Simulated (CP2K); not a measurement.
# GFN2-xTB run of CH4OSSi (SMILES O=CS[SiH3])

What is the energy change on altering one bond length of CH4OSSi at GFN2-xTB? 

The calculation is run with CP2K 2026.2.

2 further runs of the same task are left out: 1 that didn't finish, 1 set aside as unsound or not needed.

## (1) The system as given

CH4OSSi: 8 atoms, total charge 0, spin state singlet. SMILES: `O=CS[SiH3]`. The shape is that of a GFN2-xTB optimisation. This is one conformer, not always the lowest.

Bond lengths: O1–C2 1.211 Å, C2–S3 1.709 Å, S3–Si4 2.214 Å, C2–H5 1.094 Å, Si4–H6 1.450 Å, Si4–H7 1.450 Å, Si4–H8 1.462 Å. Angles: O1–C2–S3 120.9°, C2–S3–Si4 88.0°, O1–C2–H5 123.6°, S3–C2–H5 115.5°, S3–Si4–H6 105.8°, S3–Si4–H7 105.8°, S3–Si4–H8 99.3°, H6–Si4–H7 120.3°, H6–Si4–H8 111.5°, H7–Si4–H8 111.5°.

## (2) A single-point energy at GFN2-xTB

qs.inp reads:

```
&FORCE_EVAL
   METHOD QS
   &DFT
      &QS
         METHOD XTB
         EPS_DEFAULT 1.0E-10
         &XTB
            GFN_TYPE TBLITE
            &TBLITE
               METHOD GFN2
            &END TBLITE
            CHECK_ATOMIC_CHARGES F
         &END XTB
      &END QS
      &POISSON
         PERIODIC NONE
         POISSON_SOLVER ANALYTIC
      &END POISSON
      &SCF
         SCF_GUESS ATOMIC
         EPS_SCF 1.0E-06
         MAX_SCF 150
         ADDED_MOS 4
         &DIAGONALIZATION
            ALGORITHM STANDARD
         &END DIAGONALIZATION
         &MIXING
            METHOD DIRECT_P_MIXING
            ALPHA 0.4
         &END MIXING
         &SMEAR ON
            METHOD FERMI_DIRAC
            ELECTRONIC_TEMPERATURE [K] 300
         &END SMEAR
      &END SCF
      &PRINT
         &MOMENTS
            PERIODIC F
            REFERENCE COM
            MAX_MOMENT 1
         &END MOMENTS
         &MO ON
            ENERGIES T
            OCCUPATION_NUMBERS T
            NDIGITS 6
            &EACH
               QS_SCF 0
            &END EACH
            ADD_LAST NUMERIC
         &END MO
         &HIRSHFELD OFF
         &END HIRSHFELD
      &END PRINT
   &END DFT
   &SUBSYS
      &CELL
         ABC 12.8 10.6 10.1
         PERIODIC NONE
      &END CELL
      &COORD
         O      1.072400    -0.818430     0.768650
         C      1.516620     0.171430     0.231260
         S      0.503220     1.212970    -0.667360
         Si    -1.183420    -0.136210    -0.178900
         H      2.568960     0.465330     0.278820
         H     -1.344170    -0.063030     1.260610
         H     -0.875780    -1.401240    -0.818040
         H     -2.257830     0.569190    -0.875030
      &END COORD
      &TOPOLOGY
         &CENTER_COORDINATES
         &END CENTER_COORDINATES
      &END TOPOLOGY
   &END SUBSYS
&END FORCE_EVAL

&GLOBAL
   PROJECT_NAME qs
   RUN_TYPE ENERGY
   PRINT_LEVEL MEDIUM
&END GLOBAL
```

Launch:

```bash
$ OMP_NUM_THREADS=1 cp2k.psmp -i qs.inp > qs.out 2>&1
```

The program printed:

```text
CP2K| version string:                                       CP2K version 2026.2
[...]
 GLOBAL| Method name                                                        CP2K
[...]
 GLOBAL| Run type                                                         ENERGY
[...]
                             - Atoms:                                          8
[...]
                             - Spherical basis functions:                     30
[...]
 Number of electrons:                                                         24
[...]
  *** SCF run converged in    17 steps ***
[...]
  Fermi energy:                                                -0.31031461829032
[...]
 TB_DIPOLE| Moment [Debye]         -2.25877500      -0.33149832      -0.29601762
 TB_DIPOLE| Derivative [a.u.]       0.00000000       0.00000000       0.00000000
[...]
 ENERGY| Total FORCE_EVAL ( QS ) energy [hartree]            -13.238102206444117
[...]
```

Wall time 0.28 s (1 thread of Arm Neoverse V1, shared host).

## (3) The distorted shape, same level

mol.inp reads:

```
&GLOBAL
  PROJECT mol
  RUN_TYPE ENERGY
  PRINT_LEVEL MEDIUM
&END

&FORCE_EVAL
  METHOD Quickstep
  &DFT
    &QS
      METHOD XTB
      EPS_DEFAULT 1.0E-10
      &XTB
        GFN_TYPE TBLITE
        &TBLITE
          METHOD GFN2
        &END
        CHECK_ATOMIC_CHARGES F
      &END
    &END
    &POISSON
      PERIODIC NONE
      POISSON_SOLVER ANALYTIC
    &END
    &SCF
      SCF_GUESS ATOMIC
      EPS_SCF 1.0E-06
      MAX_SCF 150
      ADDED_MOS 4
      &DIAGONALIZATION
        ALGORITHM STANDARD
      &END
      &MIXING
        METHOD DIRECT_P_MIXING
        ALPHA 0.4
      &END
      &SMEAR ON
        METHOD FERMI_DIRAC
        ELECTRONIC_TEMPERATURE [K] 300
      &END
    &END
    &PRINT
      &MOMENTS
        PERIODIC F
        REFERENCE COM
        MAX_MOMENT 1
      &END
      &MO ON
        ENERGIES T
        OCCUPATION_NUMBERS T
        NDIGITS 6
        &EACH
          QS_SCF 0
        &END
        ADD_LAST NUMERIC
      &END
      &HIRSHFELD OFF
      &END
    &END
  &END
  &SUBSYS
    &CELL
      ABC 12.8 11.1 10.3
      PERIODIC NONE
    &END
    &COORD
      O      0.964734    -0.375704     0.992332
      C      1.408954     0.614156     0.454942
      S      0.395554     1.655696    -0.443678
      Si    -1.291086     0.306516     0.044782
      H      2.461294     0.908056     0.502502
      H     -1.451836     0.379696     1.484292
      H     -0.875780    -1.401240    -0.818040
      H     -2.365496     1.011916    -0.651348
    &END
    &TOPOLOGY
      &CENTER_COORDINATES
      &END
    &END
  &END
&END
```

Launch:

```bash
$ OMP_NUM_THREADS=1 cp2k.psmp mol.inp > mol.out
```

The program printed:

```text
CP2K| version string:                                       CP2K version 2026.2
[...]
 GLOBAL| Method name                                                        CP2K
[...]
 GLOBAL| Run type                                                         ENERGY
[...]
                             - Atoms:                                          8
[...]
                             - Spherical basis functions:                     30
[...]
 Number of electrons:                                                         24
[...]
  *** SCF run converged in    19 steps ***
[...]
  Fermi energy:                                                -0.31282685518594
[...]
 TB_DIPOLE| Moment [Debye]         -2.43793136       0.21129649       0.05557758
 TB_DIPOLE| Derivative [a.u.]       0.00000000       0.00000000       0.00000000
[...]
 ENERGY| Total FORCE_EVAL ( QS ) energy [hartree]            -13.201033381211062
[...]
```

Wall time 0.28 s (1 thread of Arm Neoverse V1, shared host).

## (4) Summary of results

Level: GFN2-xTB.

| quantity | value |
| --- | --- |
| first shape: total energy | -13.23810 Eh |
| first shape: dipole moment (from atomic charges alone) | 2.30 D |
| first shape: HOMO energy | -11.17 eV |
| first shape: LUMO energy | -7.55 eV |
| first shape: HOMO–LUMO gap | 3.62 eV |
| distorted shape: total energy | -13.20103 Eh |
| distorted shape: dipole moment (from atomic charges alone) | 2.45 D |
| distorted shape: HOMO energy | -11.20 eV |
| distorted shape: LUMO energy | -7.62 eV |
| distorted shape: HOMO–LUMO gap | 3.58 eV |
| energy change with the Si4–H7 bond stretched from 1.450 to 1.958 Å | 1.009 eV |

**Reading.** With the Si4–H7 bond stretched from 1.450 to 1.958 Å the energy rises by 1.01 eV (97 kJ/mol). The dipole (first shape) comes from point charges on the atoms alone, without atomic dipoles, so it is partial. The dipole (distorted shape) comes from point charges on the atoms alone, without atomic dipoles, so it is partial.
